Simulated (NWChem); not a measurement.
System: cyclopentadiene (C$_{5}$H$_{6}$); SMILES C1=CCC=C1

```xyz
11

C      0.7352     0.0000    -0.9915
C      1.1815     0.0000     0.2817
C      0.0000     0.0000     1.2178
C     -1.1815     0.0000     0.2817
C     -0.7352     0.0000    -0.9915
H      1.3476     0.0000    -1.8875
H      2.2144     0.0000     0.6108
H      0.0000     0.8785     1.8815
H      0.0000    -0.8785     1.8815
H     -2.2144     0.0000     0.6108
H     -1.3476     0.0000    -1.8875
```
Atoms are numbered in this order, from 1.

Program: NWChem. All runs use the structure optimised with B3LYP/6-31G* (spherical d).

For level PW6B95/def2-TZVP:

```
Property                     Result
---------------------------  ------
highest occupied level (eV)   -6.41
orbital gap (eV)               5.97
```

### Question
Estimate the same quantities for level CAM-B3LYP/def2-TZVP.

### Answer
| Item | Result |
|---|---|
| highest occupied level (eV) | -7.61 |
| orbital gap (eV) | 8.22 |
